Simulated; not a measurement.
# B3Te2: a trial structure relaxed, part 2 of 2

Where does B3Te2 go from the start given, anti-A-type sesquioxide type (P-3m1, No. 164)?

DFT PBE, scalar-relativistic, plane waves, PAW.

## 4. Full relaxation (candidate A)

Contents of input.yaml:

```yaml
crystal:
  lattice:
    - [3.9595977142, 0.0, 0.0]
    - [-1.9797988571, 3.4291122092, 0.0]
    - [0.0, 0.0, 6.1313415288]
  atoms:
    - { symbol: B, position: [0.0, 0.0, 0.0] }
    - { symbol: B, position: [0.3333333333, 0.6666666667, 0.6248723592] }
    - { symbol: B, position: [0.6666666667, 0.3333333333, 0.3751276408] }
    - { symbol: Te, position: [0.3333333333, 0.6666666667, 0.236650811] }
    - { symbol: Te, position: [0.6666666667, 0.3333333333, 0.763349189] }
basis:
  ecutwfc: 420
kpoints:
  mp_grid: { grid: [12, 12, 6] }
hamiltonian:
  xc: pbe
scf:
  occupations: { method: gaussian, width: 0.1 }
output:
  forces: true
  stress: true
  eigenvalues: true
relax:
  adjacent_minimum: "off"
  f_tol: 0.01
  max_steps: 80
  cell: { stress_tol: 0.05 }
```

Launch:

```sh
$ dft run input.yaml --threads 1 --pin off --max-ram 2560MiB --backend cpu --events-out ev --progress --plain --runs-dir out
```

The log of the run:

```text
Warning: RAYON_NUM_THREADS=1 ignored (pool sized by the plan → 1); use --threads N
Engine: dft, x86_64-unknown-linux-gnu
Pseudopotentials: kind: paw
Pseudopotential: B, paw, valence charge 3, recommended cutoff 420 eV (normal), B.paw
Pseudopotential: Te, paw, valence charge 16, recommended cutoff 420 eV (normal), Te.paw
Functional definition: PBE
  parameter kappa = 0.804
  parameter beta = 0.06672455060314922
  exchange = pbe_x(kappa = kappa, mu = beta*pi^2/3)
  correlation = pbe_c(beta = beta)
Crystal: 5 atoms, lattice volume = 83.251 Å³
Basis set: ecut = 420 eV, 1653 PW (Γ), exchange–correlation on 54×54×90 points (8 copies of the dense FFT grid, shifted against one another)
Bands: 26, of which v1, the nominal top of the filled ones, is band 21 counted from 1 (20 counted from 0)
Symmetry: 12 space group operations
Space group: P-3m1 (ITA 164), of the structure as read, at distance tolerance 4.4e-5 Å
k-points: 100 of 864
Non-local potential: B, projectors of the file, l = 0: 2, l = 1: 2, l = 2: 1
Non-local potential: Te, projectors of the file, l = 0: 2, l = 1: 2, l = 2: 2, l = 3: 2
PAW form: soft (Blöchl's): semilocal exchange-correlation on the pseudo side does not see the compensation charge
PAW one-centre angular grid: B, 110 points (default); XC on 64 Gauss nodes
PAW one-centre angular grid: Te, 590 points (default); XC on 64 Gauss nodes
Initial density: superposition of atomic densities (neutral atoms: chi_scale 0, normalization atom), corrected by the library's trained network
Initial wavefunctions: pseudopotential atomic-orbital guess
Functional: x = pbe(κ = 0.804, μ = 0.2195149727645171), c = pbe(β = 0.06672455060314922)
SCF iter   1: F=—  HF=-14419.643942 eV  |F-HF|=—  |Δ(HF+E_count)|=         —  Δρ=3.20e-3  dr2=8.96e-3  ethr=1.77e-3  ⟨swp⟩=5.2  Hψ=11638  notcnv=0
preconditioner: auto → Kerker (q_TF=auto, 2.425 Å⁻¹)  [metal: Δε(μ)=0.023 eV  Ē_g=8.278 eV  σ=0.100 eV  W_gap=0.13  n_scr=22 (ndim 8)  ℏωp=18.6 eV  f_vac=0.009  D(μ)=2.52/eV (n_scr^D=22)]
SCF iter   2: F=—  HF=-14419.643078 eV  |F-HF|=—  |Δ(HF+E_count)|=   8.64e-4  Δρ=1.82e-3  dr2=2.88e-3  ethr=2.19e-5  ⟨swp⟩=2.3  Hψ=4756  notcnv=0
SCF iter   3: F=—  HF=-14419.643933 eV  |F-HF|=—  |Δ(HF+E_count)|=   8.56e-4  Δρ=3.98e-4  dr2=1.87e-4  ethr=7.02e-6  ⟨swp⟩=2.4  Hψ=4146  notcnv=0
SCF iter   4: F=—  HF=-14419.643914 eV  |F-HF|=—  |Δ(HF+E_count)|=   1.99e-5  Δρ=1.97e-4  dr2=5.69e-5  ethr=4.57e-7  ⟨swp⟩=2.2  Hψ=4576  notcnv=0
SCF iter   5: F=—  HF=-14419.643961 eV  |F-HF|=—  |Δ(HF+E_count)|=   4.78e-5  Δρ=6.17e-5  dr2=8.94e-6  ethr=1.39e-7  ⟨swp⟩=2.0  Hψ=3623  notcnv=0
SCF iter   6: F=—  HF=-14419.643963 eV  |F-HF|=—  |Δ(HF+E_count)|=   1.58e-6  Δρ=1.77e-5  dr2=6.80e-7  ethr=2.18e-8  ⟨swp⟩=2.6  Hψ=4192  notcnv=0
SCF iter   7: F=-14419.643963 eV  HF=-14419.643963 eV  |F-HF|=1.18e-8  |Δ(HF+E_count)|=   1.76e-7  Δρ=7.11e-6  dr2=6.64e-8  ethr=2.44e-10  ⟨swp⟩=5.7  Hψ=12357  notcnv=0
SCF 1 converged in 7 iterations: F = -14419.643963 eV  dr2 = 6.64e-8
relax step   1: F+E_penalty+E_count = -14419.64396314 eV  Δ(F+E_penalty+E_count) = +0.000e0 eV  max|allowed force component| = 1.606e-1 eV/Å  Δτ_max = 0.0000 Å  P = +0.087 GPa  Ω = 83.251 Å³  (7 SCF iters, dr2 threshold 1.00e-7 eV, accepted)
Crystal: 5 atoms, lattice volume = 82.931 Å³
Basis set: ecut = 420 eV, 1641 PW (Γ), exchange–correlation on 54×54×90 points (8 copies of the dense FFT grid, shifted against one another)
Initial density: handed on by an earlier stage of this run
Initial wavefunctions: those handed on with the density
iter 1 solved again at ethr=1.01e-5 eV; its pass at ethr=3.10e-3 eV (dr2=4.14e-3 eV) is discarded
SCF iter   1: F=—  HF=-14419.653020 eV  |F-HF|=—  |Δ(HF+E_count)|=         —  Δρ=1.72e-3  dr2=4.02e-3  ethr=1.01e-5  ⟨swp⟩=1.8  Hψ=14298  notcnv=0
preconditioner: auto → Kerker (q_TF=auto, 2.426 Å⁻¹)  [metal: Δε(μ)=0.016 eV  Ē_g=8.290 eV  σ=0.100 eV  W_gap=0.09  n_scr=22 (ndim 8)  ℏωp=18.7 eV  f_vac=0.006  D(μ)=2.63/eV (n_scr^D=22)]
SCF iter   2: F=—  HF=-14419.652398 eV  |F-HF|=—  |Δ(HF+E_count)|=   6.22e-4  Δρ=8.28e-4  dr2=5.56e-4  ethr=9.81e-6  ⟨swp⟩=1.8  Hψ=2746  notcnv=0
SCF iter   3: F=—  HF=-14419.652292 eV  |F-HF|=—  |Δ(HF+E_count)|=   1.06e-4  Δρ=2.53e-4  dr2=4.31e-5  ethr=1.36e-6  ⟨swp⟩=1.9  Hψ=2783  notcnv=0
SCF iter   4: F=—  HF=-14419.652308 eV  |F-HF|=—  |Δ(HF+E_count)|=   1.63e-5  Δρ=2.95e-5  dr2=1.48e-6  ethr=1.05e-7  ⟨swp⟩=2.0  Hψ=3605  notcnv=0
SCF iter   5: F=-14419.652308 eV  HF=-14419.652308 eV  |F-HF|=2.01e-8  |Δ(HF+E_count)|=   2.31e-7  Δρ=9.66e-6  dr2=1.63e-7  ethr=1.22e-9  ⟨swp⟩=6.2  Hψ=11170  notcnv=0
SCF 2 converged in 5 iterations: F = -14419.652308 eV  dr2 = 1.63e-7
relax step   2: F+E_penalty+E_count = -14419.65230833 eV  Δ(F+E_penalty+E_count) = -8.345e-3 eV  max|allowed force component| = 1.228e-2 eV/Å  Δτ_max = 0.0122 Å  P = +0.001 GPa  Ω = 82.931 Å³  energy of the carried Pulay correction = +1.657e-4 eV  (5 SCF iters, dr2 threshold 5.00e-7 eV, accepted)
Crystal: 5 atoms, lattice volume = 82.968 Å³
iter 1 solved again at ethr=6.84e-6 eV; its pass at ethr=3.10e-3 eV (dr2=2.80e-3 eV) is discarded
SCF iter   1: F=—  HF=-14419.661239 eV  |F-HF|=—  |Δ(HF+E_count)|=         —  Δρ=1.82e-3  dr2=2.83e-3  ethr=6.84e-6  ⟨swp⟩=1.7  Hψ=15962  notcnv=0
preconditioner: auto → Kerker (q_TF=auto, 2.426 Å⁻¹)  [metal: Δε(μ)=0.010 eV  Ē_g=8.302 eV  σ=0.100 eV  W_gap=0.06  n_scr=22 (ndim 8)  ℏωp=18.7 eV  f_vac=0.005  D(μ)=3.50/eV (n_scr^D=34)]
SCF iter   2: F=—  HF=-14419.660844 eV  |F-HF|=—  |Δ(HF+E_count)|=   3.94e-4  Δρ=1.08e-3  dr2=9.35e-4  ethr=6.84e-6  ⟨swp⟩=1.4  Hψ=2647  notcnv=0
SCF iter   3: F=—  HF=-14419.660692 eV  |F-HF|=—  |Δ(HF+E_count)|=   1.52e-4  Δρ=2.07e-4  dr2=4.17e-5  ethr=2.28e-6  ⟨swp⟩=2.0  Hψ=3121  notcnv=0
SCF iter   4: F=—  HF=-14419.660719 eV  |F-HF|=—  |Δ(HF+E_count)|=   2.61e-5  Δρ=5.81e-5  dr2=3.09e-6  ethr=1.02e-7  ⟨swp⟩=2.2  Hψ=3532  notcnv=0
SCF iter   5: F=-14419.660720 eV  HF=-14419.660720 eV  |F-HF|=9.32e-8  |Δ(HF+E_count)|=   1.70e-6  Δρ=1.57e-5  dr2=4.16e-7  ethr=1.22e-9  ⟨swp⟩=6.7  Hψ=11598  notcnv=0
SCF 3 converged in 5 iterations: F = -14419.660720 eV  dr2 = 4.16e-7
relax step   3: F+E_penalty+E_count = -14419.66072033 eV  Δ(F+E_penalty+E_count) = -8.412e-3 eV  max|allowed force component| = 6.860e-2 eV/Å  Δτ_max = 0.0069 Å  P = -0.195 GPa  Ω = 82.968 Å³  energy of the carried Pulay correction = +1.462e-4 eV  (5 SCF iters, dr2 threshold 5.00e-7 eV, accepted)
[... from here on, the SCF cycles and remarks between the steps are left out ...]
relax step   4: F+E_penalty+E_count = -14419.71941652 eV  Δ(F+E_penalty+E_count) = -5.870e-2 eV  max|allowed force component| = 3.232e-1 eV/Å  Δτ_max = 0.0534 Å  P = -0.291 GPa  Ω = 81.833 Å³  energy of the carried Pulay correction = +7.389e-4 eV  (6 SCF iters, dr2 threshold 5.00e-7 eV, accepted)
relax step   5: F+E_penalty+E_count = -14419.95862043 eV  Δ(F+E_penalty+E_count) = -2.392e-1 eV  max|allowed force component| = 7.811e-1 eV/Å  Δτ_max = 0.0680 Å  P = -0.763 GPa  Ω = 79.360 Å³  energy of the carried Pulay correction = +2.058e-3 eV  (6 SCF iters, dr2 threshold 5.00e-7 eV, accepted)
relax step   6: F+E_penalty+E_count = -14420.33601005 eV  Δ(F+E_penalty+E_count) = -3.774e-1 eV  max|allowed force component| = 9.018e-1 eV/Å  Δτ_max = 0.0626 Å  P = -0.100 GPa  Ω = 75.613 Å³  energy of the carried Pulay correction = +4.135e-3 eV  (7 SCF iters, dr2 threshold 5.00e-7 eV, accepted)
relax step   7: F+E_penalty+E_count = -14420.80863563 eV  Δ(F+E_penalty+E_count) = -4.726e-1 eV  max|allowed force component| = 1.941e0 eV/Å  Δτ_max = 0.1653 Å  P = +2.572 GPa  Ω = 70.916 Å³  energy of the carried Pulay correction = +6.883e-3 eV  (7 SCF iters, dr2 threshold 5.00e-7 eV, accepted)
relax step   8: F+E_penalty+E_count = -14421.69898740 eV  Δ(F+E_penalty+E_count) = -8.904e-1 eV  max|allowed force component| = 2.180e0 eV/Å  Δτ_max = 0.1945 Å  P = +5.106 GPa  Ω = 69.807 Å³  energy of the carried Pulay correction = +7.556e-3 eV  (8 SCF iters, dr2 threshold 5.00e-7 eV, accepted)
relax step   9: F+E_penalty+E_count = -14422.63999017 eV  Δ(F+E_penalty+E_count) = -9.410e-1 eV  max|allowed force component| = 1.023e0 eV/Å  Δτ_max = 0.1946 Å  P = +6.742 GPa  Ω = 70.448 Å³  energy of the carried Pulay correction = +7.166e-3 eV  (8 SCF iters, dr2 threshold 5.00e-7 eV, accepted)
relax step  10: F+E_penalty+E_count = -14422.69823150 eV  Δ(F+E_penalty+E_count) = -5.824e-2 eV  max|allowed force component| = 8.686e-1 eV/Å  Δτ_max = 0.1639 Å  P = -4.442 GPa  Ω = 79.959 Å³  energy of the carried Pulay correction = +1.735e-3 eV  (8 SCF iters, dr2 threshold 5.00e-7 eV, accepted)
relax step  11: F+E_penalty+E_count = -14421.66523205 eV  Δ(F+E_penalty+E_count) = +1.033e0 eV  max|allowed force component| = 2.731e0 eV/Å  Δτ_max = 0.1806 Å  P = -7.933 GPa  Ω = 84.322 Å³  energy of the carried Pulay correction = -5.499e-4 eV  (8 SCF iters, dr2 threshold 5.00e-7 eV, rejected (line search))
relax step  12: F+E_penalty+E_count = -14422.89966236 eV  Δ(F+E_penalty+E_count) = -2.014e-1 eV  max|allowed force component| = 6.529e-2 eV/Å  Δτ_max = 0.0777 Å  P = +0.032 GPa  Ω = 75.176 Å³  energy of the carried Pulay correction = +4.384e-3 eV  (11 SCF iters, accepted)
relax step  13: F+E_penalty+E_count = -14422.89982163 eV  Δ(F+E_penalty+E_count) = -1.593e-4 eV  max|allowed force component| = 3.048e-2 eV/Å  Δτ_max = 0.0043 Å  P = -0.014 GPa  Ω = 75.257 Å³  energy of the carried Pulay correction = +4.338e-3 eV  (5 SCF iters, dr2 threshold 2.66e-7 eV, accepted)
relax step  14: F+E_penalty+E_count = -14422.89991484 eV  Δ(F+E_penalty+E_count) = -9.321e-5 eV  max|allowed force component| = 9.277e-3 eV/Å  Δτ_max = 0.0018 Å  P = +0.013 GPa  Ω = 75.218 Å³  energy of the carried Pulay correction = +4.360e-3 eV  (5 SCF iters, dr2 threshold 5.81e-8 eV, accepted)
relax step  15: F+E_penalty+E_count = -14422.89993048 eV  Δ(F+E_penalty+E_count) = -1.564e-5 eV  max|allowed force component| = 1.352e-3 eV/Å  Δτ_max = 0.0005 Å  P = -0.007 GPa  Ω = 75.234 Å³  energy of the carried Pulay correction = +4.351e-3 eV  (4 SCF iters, dr2 threshold 2.55e-8 eV, accepted)
relax step  16: F+E_penalty+E_count = -14422.98747380 eV  Δ(F+E_penalty+E_count) = -8.754e-2 eV  max|allowed force component| = 2.846e-2 eV/Å  Δτ_max = 0.0000 Å  P = +1.340 GPa  Ω = 75.234 Å³  stress off target by 3.83e0 GPa  SCF on the basis re-selected at this cell (its energy is not comparable with the rows above)  (8 SCF iters)
relax step  17: F+E_penalty+E_count = -14423.00171317 eV  Δ(F+E_penalty+E_count) = -1.424e-2 eV  max|allowed force component| = 1.425e-2 eV/Å  Δτ_max = 0.0044 Å  P = +0.189 GPa  Ω = 76.105 Å³  energy of the carried Pulay correction = -6.082e-4 eV  (6 SCF iters, dr2 threshold 5.00e-7 eV, accepted)
relax step  18: F+E_penalty+E_count = -14423.00229973 eV  Δ(F+E_penalty+E_count) = -5.866e-4 eV  max|allowed force component| = 2.738e-3 eV/Å  Δτ_max = 0.0016 Å  P = +0.026 GPa  Ω = 76.259 Å³  energy of the carried Pulay correction = -7.182e-4 eV  (5 SCF iters, dr2 threshold 5.00e-7 eV, accepted)
iter 1 solved again at ethr=3.29e-7 eV; its pass at ethr=3.10e-3 eV (dr2=1.35e-4 eV) is discarded
SCF iter   1: F=—  HF=-14423.002988 eV  |F-HF|=—  |Δ(HF+E_count)|=         —  Δρ=1.60e-4  dr2=5.52e-7  ethr=3.29e-7  ⟨swp⟩=3.0  Hψ=18773  notcnv=0
preconditioner: auto → Kerker (q_TF=auto, 2.460 Å⁻¹)  [metal: Δε(μ)=0.025 eV  Ē_g=9.005 eV  σ=0.100 eV  W_gap=0.14  n_scr=24 (ndim 8)  ℏωp=19.5 eV  f_vac=0.000  D(μ)=1.35/eV (n_scr^D=4)]
SCF iter   2: F=—  HF=-14423.003073 eV  |F-HF|=—  |Δ(HF+E_count)|=   8.43e-5  Δρ=8.13e-5  dr2=1.75e-7  ethr=1.35e-9  ⟨swp⟩=2.3  Hψ=4100  notcnv=0
SCF iter   3: F=—  HF=-14423.003105 eV  |F-HF|=—  |Δ(HF+E_count)|=   3.22e-5  Δρ=3.57e-6  dr2=9.96e-9  ethr=4.27e-10  ⟨swp⟩=2.0  Hψ=3295  notcnv=0
SCF iter   4: F=—  HF=-14423.003105 eV  |F-HF|=—  |Δ(HF+E_count)|=   2.56e-8  Δρ=1.59e-6  dr2=3.60e-9  ethr=2.43e-11  ⟨swp⟩=2.3  Hψ=3757  notcnv=0
SCF iter   5: F=-14423.003105 eV  HF=-14423.003105 eV  |F-HF|=7.09e-11  |Δ(HF+E_count)|=   7.34e-9  Δρ=2.97e-7  dr2=4.60e-11  ethr=1.00e-12  ⟨swp⟩=4.7  Hψ=11928  notcnv=0
SCF 19 converged in 5 iterations: F = -14423.003105 eV  dr2 = 4.60e-11
relax step  19: F+E_penalty+E_count = -14423.00310484 eV  Δ(F+E_penalty+E_count) = -8.051e-4 eV  max|allowed force component| = 2.815e-3 eV/Å  Δτ_max = 0.0000 Å  P = +0.032 GPa  Ω = 76.259 Å³  stress off target by 3.72e-2 GPa  SCF on the basis re-selected at this cell (its energy is not comparable with the rows above)  (5 SCF iters)
basis re-selected at this cell: Δ(F+E_penalty+E_count) = -8.051e-4 eV, ΔP = +0.007 GPa vs the last step (what re-selecting the basis moved, of the pressure what is left beyond the Pulay correction that the steps carried, after the strain that the cell walked since its last selection, with what the two solves' SCF thresholds leave and, on support functions, any second-order correction that the steps lacked; it is no measure of the basis error at this ecutwfc). This SCF's stress stands 3.72e-2 GPa from its target on what of the cell is left free (relax.cell.stress_tol is 5.00e-2 GPa) and its largest allowed force component is 2.82e-3 eV/Å (relax.f_tol is 1.00e-2 eV/Å): within both
SCF converged after 5 iterations
Free energy (F): -14423.003105 eV
Harris-Foulkes:  -14423.003105 eV  (|F-HF|=7.09e-11)
Internal energy: -14422.996346 eV  (E = F + TS)
E sigma→0 (E₀):  -14422.999725 eV
Entropy (-TS):   -0.006759 eV (-1.352 meV/atom)
Fermi energy:    11.523537 eV
--- Per-component energies (eV) ---
  E_band       = -406.615162
  E_kinetic    = 494.395603
  E_local      = -2542.186268  (includes V_loc(G=0)·N_el)
  E_nonlocal   = -583.591809
  E_hartree    = 1655.930579
  E_xc         = -342.240600
  E_vxc        = -319.393581  (∫ρ·V_xc dr)
  E_paw        = -9560.238461  (= ΣΔE_a)
  E_vpaw       = -767.699789  (= ΣTr[D̂ρ^β])
  E_aug_tail   = -0.000383  (compensation charges beyond the density's cutoff)
  E_ewald      = -3545.065007
  E_smearing   = -0.006759  (= −TS)
  E_closure    = 0.000000  (closes the sum)
  Σ components = -14423.003105   (vs F -14423.003105, Δ=0.00e0)
--- Forces (eV/Å), atoms counted from 1 ---
  atom   1  B      0.00000000     0.00000000     0.00000000
  atom   2  B      0.00000000     0.00000000     0.00043929
  atom   3  B      0.00000000    -0.00000000    -0.00043929
  atom   4  Te    -0.00000000    -0.00000000    -0.00281550
  atom   5  Te    -0.00000000     0.00000000     0.00281550
  max |Σ_I F_I| component: 5.55e-17 eV/Å
--- Stress (GPa, compression-positive) ---
        0.037203       0.000000       0.000000
        0.000000       0.037203      -0.000000
        0.000000      -0.000000       0.023040
  P = ⅓ Tr σ = 0.0325 GPa (0.325 kbar)
--- Band table (eV; the first three rows and the last of 100) ---
  k-point 0: bands = ["-26.2449", "-26.2449", "-26.2440", "-26.2440", "-26.2201", "-26.2156", "-26.1951", "-26.1951", "-26.1896", "-26.1896", "-4.1077", "-2.2417", "0.8990", "6.2846", "6.2965", "11.2109", "11.2109", "11.6927", "11.6927", "13.5476", "13.5476", "14.4711", "15.3674", "15.3674", "15.4164", "16.6847"]
  k-point 1: bands = ["-26.2449", "-26.2449", "-26.2440", "-26.2440", "-26.2201", "-26.2156", "-26.1951", "-26.1951", "-26.1896", "-26.1896", "-4.0919", "-2.3095", "1.1079", "4.9872", "7.6975", "11.1644", "11.1644", "11.7984", "11.7984", "13.3957", "13.3957", "13.8057", "15.5064", "15.5064", "15.6457", "16.5602"]
  k-point 2: bands = ["-26.2449", "-26.2449", "-26.2440", "-26.2440", "-26.2200", "-26.2157", "-26.1951", "-26.1951", "-26.1896", "-26.1896", "-4.0581", "-2.4373", "1.6441", "3.8483", "9.1379", "11.0978", "11.0978", "12.0195", "12.0195", "12.5532", "13.0887", "13.0887", "15.7573", "15.7573", "15.8601", "16.4499"]
  k-point 99: bands = ["-26.2250", "-26.2234", "-26.2226", "-26.2226", "-26.2106", "-26.2059", "-26.2059", "-26.1982", "-26.1916", "-26.1916", "0.0972", "0.0972", "2.9018", "4.4000", "4.4000", "5.5001", "7.3041", "7.3041", "8.3500", "8.4038", "8.4038", "11.6274", "15.5680", "15.5680", "16.2904", "17.2011"]
--- Relaxed structure (17 steps of the walk, 16 accepted, 2 SCFs on fresh bases) ---
  F+E_penalty+E_count = -14423.00310484 eV   max|allowed force component| = 2.815e-3 eV/Å   (the final SCF, on the basis selected at the relaxed cell)
  cell:  # Å, volume = 76.2590 Å³
    - [3.3324976403813165, 2.328450090429214e-32, -3.951256668843321e-17]
    - [-1.6662488201906582, 2.8860276146219186, 1.9756283344216585e-17]
    - [-6.118425621363355e-17, -9.927302075989973e-32, 7.929039043720077]
  atoms:
    - { symbol: B, position: [2.6129858777232675e-34, 1.8683923293846174e-33, -1.2731725357702328e-18] }
    - { symbol: B, position: [0.33333333333333326, 0.6666666666666665, 0.49107142035803336] }
    - { symbol: B, position: [0.6666666666666665, 0.33333333333333326, 0.5089285796419666] }
    - { symbol: Te, position: [0.33333333333333326, 0.6666666666666665, 0.18855875568397107] }
    - { symbol: Te, position: [0.6666666666666665, 0.33333333333333326, 0.8114412443160292] }
```

Run time: 3.4 min. Hardware: 1 thread of Intel Xeon 6975P-C (Granite Rapids), shared host; peak memory 0.5 GiB.

The steps of the relaxation:

| step | energy from step 1 (eV/cell) | largest force component (eV/Å) | pressure (GPa) | volume (Å³) |
| --- | --- | --- | --- | --- |
| 1 | 0.0000 | 0.1606 | 0.09 | 83.25 |
| 2 | -0.0083 | 0.0123 | 0.00 | 82.93 |
| 3 | -0.0168 | 0.0686 | -0.20 | 82.97 |
| 4 | -0.0755 | 0.3232 | -0.29 | 81.83 |
| 5 | -0.3147 | 0.7811 | -0.76 | 79.36 |
| 6 | -0.6920 | 0.9018 | -0.10 | 75.61 |
| 7 | -1.1647 | 1.9407 | 2.57 | 70.92 |
| 8 | -2.0550 | 2.1803 | 5.11 | 69.81 |
| 9 | -2.9960 | 1.0227 | 6.74 | 70.45 |
| 10 | -3.0543 | 0.8686 | -4.44 | 79.96 |
| 11 | -2.0213 | 2.7310 | -7.93 | 84.32 |
| 12 | -3.2557 | 0.0653 | 0.03 | 75.18 |
| 13 | -3.2559 | 0.0305 | -0.01 | 75.26 |
| 14 | -3.2560 | 0.0093 | 0.01 | 75.22 |
| 15 | -3.2560 | 0.0014 | -0.01 | 75.23 |
| 16 | -3.3435 | 0.0285 | 1.34 | 75.23 |
| 17 | -3.3577 | 0.0142 | 0.19 | 76.10 |
| 18 | -3.3583 | 0.0027 | 0.03 | 76.26 |
| 19 | -3.3591 | 0.0028 | 0.03 | 76.26 |

Step 1 is the start. Steps 16, 19 each repeat the geometry before them on a plane-wave basis chosen anew, so the energy can jump there without any move. Step 11 was tried and not accepted.

|  | before | after | change |
| --- | --- | --- | --- |
| a (Å) | 3.960 | 3.332 | -15.8 % |
| b (Å) | 3.960 | 3.332 | -15.8 % |
| c (Å) | 6.131 | 7.929 | +29.3 % |
| volume (Å³/atom) | 16.65 | 15.25 | -8.4 % |
| shortest distance (Å) | 2.380 | 1.929 | -19.0 % |
| space group (0.01 Å) | P-3m1 | P-3m1 | same |

The run keeps the 12 symmetry operations of the start, so it could not have lowered the symmetry.

## 5. Second relaxation (candidate A)

Contents of input.yaml:

```yaml
crystal:
  lattice:
    - [3.3324976404, 0.0, 0.0]
    - [-1.6662488202, 2.8860276146, 0.0]
    - [0.0, 0.0, 7.9290390437]
  atoms:
    - { symbol: B, position: [0.0, 0.0, 0.0] }
    - { symbol: B, position: [0.3333333333, 0.6666666667, 0.4910714204] }
    - { symbol: B, position: [0.6666666667, 0.3333333333, 0.5089285796] }
    - { symbol: Te, position: [0.3333333333, 0.6666666667, 0.1885587557] }
    - { symbol: Te, position: [0.6666666667, 0.3333333333, 0.8114412443] }
basis:
  ecutwfc: 420
kpoints:
  mp_grid: { grid: [12, 12, 6] }
hamiltonian:
  xc: pbe
scf:
  occupations: { method: gaussian, width: 0.1 }
output:
  forces: true
  stress: true
  eigenvalues: true
relax:
  adjacent_minimum: "off"
  f_tol: 0.01
  max_steps: 80
  cell: { stress_tol: 0.05 }
```

Launch:

```sh
$ dft run input.yaml --threads 1 --pin off --max-ram 2560MiB --backend cpu --events-out ev --progress --plain --runs-dir out
```

The log of the run (excerpt; [...] marks lines left out):

```text
Warning: RAYON_NUM_THREADS=1 ignored (pool sized by the plan → 1); use --threads N
[...]
[... 4 set-up lines as earlier in the session ...]
[...]
Crystal: 5 atoms, lattice volume = 76.259 Å³
[...]
  cell:  # Å, volume = 76.2590 Å³
    - [3.3324976403780036, 0.0, 0.0]
    - [-1.6662488201890018, 2.8860276146190498, 0.0]
    - [0.0, 0.0, 7.9290390437]
  atoms:
    - { symbol: B, position: [0.0, 0.0, 0.0] }
    - { symbol: B, position: [0.33333333333333337, 0.6666666666666667, 0.4910714204] }
    - { symbol: B, position: [0.6666666666666667, 0.33333333333333337, 0.5089285796000002] }
    - { symbol: Te, position: [0.33333333333333337, 0.6666666666666667, 0.18855875570000002] }
    - { symbol: Te, position: [0.6666666666666667, 0.33333333333333337, 0.8114412443000001] }
```

Run time: 18 s. Hardware: 1 thread of Intel Xeon 6975P-C (Granite Rapids), shared host; peak memory 0.47 GiB.

Step by step:

```csv
step,energy from step 1 (eV/cell),largest force component (eV/Å),pressure (GPa),volume (Å³)
1,0.0000,0.0028,0.03,76.26
2,0.0000,0.0028,0.03,76.26
```

Step 1 is the start. Step 2 repeats the geometry before it on a plane-wave basis chosen anew for that cell, so its energy need not be comparable with the rows above.

|  | before | after | change |
| --- | --- | --- | --- |
| a (Å) | 3.332 | 3.332 | 0.0 % |
| b (Å) | 3.332 | 3.332 | 0.0 % |
| c (Å) | 7.929 | 7.929 | 0.0 % |
| volume (Å³/atom) | 15.25 | 15.25 | 0.0 % |
| shortest distance (Å) | 1.929 | 1.929 | 0.0 % |
| space group (0.01 Å) | P-3m1 | P-3m1 | same |

Forces and stress were held to the start's 12 operations: a distortion of lower symmetry was not tested.

## 6. Results

The summary covers parts 1 to 2.

Formation energies count from the elements, computed with the same settings in runs not shown here.

Rows marked E are candidates relaxed earlier by the same steps.

```
candidate                                          start  space group at the end  atoms  volume (Å³/atom)  energy above the lowest (meV/atom)  gap on the mesh (eV)  formation energy (eV/atom)
        A  anti-A-type sesquioxide type (P-3m1, No. 164)                   P-3m1      5             15.25                                 0.0                  0.00                      +0.932
       E1          anti-tetradymite type (R-3m, No. 166)                    R-3m      5             14.79                                83.6                  0.00                      +1.016
```

What this shows: The lowest is A, in P-3m1; E1 follows 84 meV/atom higher. The ranking holds among these candidates alone. The lowest formation energy here, +0.93 eV/atom, is positive, so the elements lie lower than the structures tried; another structure of the compound can lie lower. The runs treat Te without spin-orbit coupling.
